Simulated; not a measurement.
# HF/STO-3G run of C3H7B (SMILES C=CBC)

Aim: the electronic atomisation energy of C3H7B at HF/STO-3G, from 4 runs. 

The results are computed with an electronic-structure code.

50 further runs of the same task are left out: 50 set aside as unsound or not needed.

## (1) Starting point

C3H7B: 11 atoms, total charge 0, spin state singlet. As SMILES, `C=CBC`. The coordinates come from a PBE0-D4/def2-TZVP relaxation. This is one conformer, not always the lowest.

Bond lengths: C1–C2 1.337 Å, C2–B3 1.544 Å, B3–C4 1.560 Å, C1–H5 1.087 Å, C1–H6 1.087 Å, C2–H7 1.091 Å, B3–H8 1.203 Å, C4–H9 1.098 Å, C4–H10 1.090 Å, C4–H11 1.098 Å. Some angles: C1–C2–B3 121.1°, C2–B3–C4 121.9°, C1–C2–H7 117.6°, B3–C2–H7 121.2°, C2–C1–H5 123.0°, C2–C1–H6 120.6°, C2–B3–H8 116.7°, C4–B3–H8 121.5°, B3–C4–H9 109.7°, B3–C4–H10 115.5°.

## (2) The energy at HF/STO-3G

Contents of job.yaml:

```yaml
crystal:
  periodic: [false, false, false]
  atoms:
    - {symbol: C, position_ang: [-1.811200, 0.396800, 0.970100]}
    - {symbol: C, position_ang: [-0.942800, -0.124700, 0.097600]}
    - {symbol: B, position_ang: [0.556800, 0.239600, 0.148600]}
    - {symbol: C, position_ang: [1.587000, -0.368900, -0.853000]}
    - {symbol: H, position_ang: [-2.871700, 0.158400, 0.964800]}
    - {symbol: H, position_ang: [-1.475800, 1.092700, 1.734300]}
    - {symbol: H, position_ang: [-1.331100, -0.818800, -0.648500]}
    - {symbol: H, position_ang: [0.894500, 1.017600, 1.001800]}
    - {symbol: H, position_ang: [1.279900, -0.144300, -1.882900]}
    - {symbol: H, position_ang: [2.618100, -0.040700, -0.722200]}
    - {symbol: H, position_ang: [1.561700, -1.464800, -0.790200]}
basis:
  gaussian: {orbitals: STO-3G}
hamiltonian: {xc: hf}
accuracy: high
output: {orbitals: {seedname: orbitals}}
```

The run is started by

```sh
dft run job.yaml --threads 1 --pin off --max-ram 3480MiB --events-out events.jsonl --progress --plain --runs-dir runs
```

The program printed:

```text
Warning: RAYON_NUM_THREADS=1 ignored (pool sized by the plan → 1); use --threads N
Functional definition: HF
  name "HF"
  exchange = exact_x
  correlation = 0
530 factors; integrals over basis functions are off by at most 3.2e-9 eV
mean field evaluation 1: about -3825.3970 eV, gradient 1.5e1 eV
mean field evaluation 2: about -3825.5282 eV, gradient 1.5e1 eV
mean field evaluation 4: about -3826.4706 eV, gradient 1.5e0 eV
mean field evaluation 8: about -3826.4771 eV, gradient 8.1e-7 eV
mean field -3826.47705762 eV, -140.6204381883 hartree, gradient 7.4e-8 eV, S^2 0.000000; 0 other end points of the search recorded, 0 dependent functions left out
reference -3826.47705762 eV, -140.6204381883 hartree; 15, 15 occupied and 12, 12 virtual orbitals, 530 factors
Total energy: -3826.47705762 eV, -140.6204381883 hartree
```

Run time: 0.24 s. Hardware: 1 thread of Arm Neoverse V1, shared host.

## (3) The B atom at the same level

Contents of input.yaml:

```yaml
crystal:
  periodic: [false, false, false]
  atoms:
    - {symbol: B, position_ang: [0.000000, 0.000000, 0.000000]}
basis:
  gaussian: {orbitals: STO-3G}
magnetization: {spin_polarized: true, initial_magnetization: 1}
hamiltonian: {xc: hf}
accuracy: high
```

Run the same way, it converges to -24.14899 Eh (log not shown).

## (4) The C atom at the same level

Contents of job.yaml:

```yaml
crystal:
  periodic: [false, false, false]
  atoms:
    - {symbol: C, position_ang: [0.000000, 0.000000, 0.000000]}
basis:
  gaussian:
    orbitals: STO-3G
magnetization:
  spin_polarized: true
  initial_magnetization: 2
accuracy: high
hamiltonian:
  xc: hf
```

The run is started by

```sh
dft run job.yaml --threads 1 --pin off --max-ram 3480MiB --events-out events.jsonl --progress --plain --runs-dir runs
```

The program printed:

```text
Warning: RAYON_NUM_THREADS=1 ignored (pool sized by the plan → 1); use --threads N
[... 4 set-up lines as earlier in the session ...]
15 factors; integrals over basis functions are off by at most 9.8e-10 eV
mean field evaluation 1: about -1012.2198 eV, gradient 0.0e0 eV
mean field evaluation 2: about -1012.2198 eV, gradient 0.0e0 eV
mean field -1012.21982732 eV, -37.1983925466 hartree, gradient 0.0e0 eV, S^2 2.000000; 2 other end points of the search recorded, 0 dependent functions left out
reference -1012.21982732 eV, -37.1983925466 hartree; 4, 2 occupied and 1, 3 virtual orbitals, 15 factors
Total energy: -1012.21982732 eV, -37.1983925466 hartree
```

Run time: 0.04 s. Hardware: 1 thread of Arm Neoverse V1, shared host.

## (5) The H atom at the same level

Contents of input.yaml:

```yaml
basis:
  gaussian: {orbitals: STO-3G}
crystal:
  periodic: [false, false, false]
  atoms:
    - {symbol: H, position_ang: [0.000000, 0.000000, 0.000000]}
magnetization: {spin_polarized: true, initial_magnetization: 1}
hamiltonian: {xc: hf}
accuracy: high
```

The run is started by

```sh
dft run input.yaml --threads 1 --pin off --max-ram 3480MiB --events-out events.jsonl --progress --plain --runs-dir runs
```

The program printed:

```text
Warning: RAYON_NUM_THREADS=1 ignored (pool sized by the plan → 1); use --threads N
[... 4 set-up lines as earlier in the session ...]
1 factors; integrals over basis functions are off by at most 4.6e-10 eV
mean field evaluation 1: about -12.6963 eV, gradient 0.0e0 eV
mean field evaluation 2: about -12.6963 eV, gradient 0.0e0 eV
mean field -12.69633895 eV, -0.4665818504 hartree, gradient 0.0e0 eV, S^2 0.750000; 0 other end points of the search recorded, 0 dependent functions left out
reference -12.69633895 eV, -0.4665818504 hartree; 1, 0 occupied and 0, 1 virtual orbitals, 1 factors
Total energy: -12.69633895 eV, -0.4665818504 hartree
```

Run time: 0.04 s. Hardware: 1 thread of Arm Neoverse V1, shared host.

## (6) What came out

At HF/STO-3G:

```
                     quantity          value
       molecule: total energy  -140.62044 Eh
        molecule: HOMO energy       -8.95 eV
        molecule: LUMO energy        5.74 eV
      molecule: HOMO–LUMO gap       14.69 eV
         B atom: total energy   -24.14899 Eh
                 B atom: ⟨S²⟩          0.750
         C atom: total energy   -37.19839 Eh
                 C atom: ⟨S²⟩          2.000
         H atom: total energy    -0.46658 Eh
                 H atom: ⟨S²⟩          0.750
electronic atomisation energy      43.816 eV
```

What this shows: Taking the molecule apart into free atoms costs 43.82 eV (1010 kcal/mol), before zero-point energy and without spin-orbit coupling. Hartree–Fock lacks the correlation of the bonding pairs, which as a rule makes this value much too low; in minimal bases other errors can mask that. In a minimal basis such a difference can be off by several eV, whatever the method.
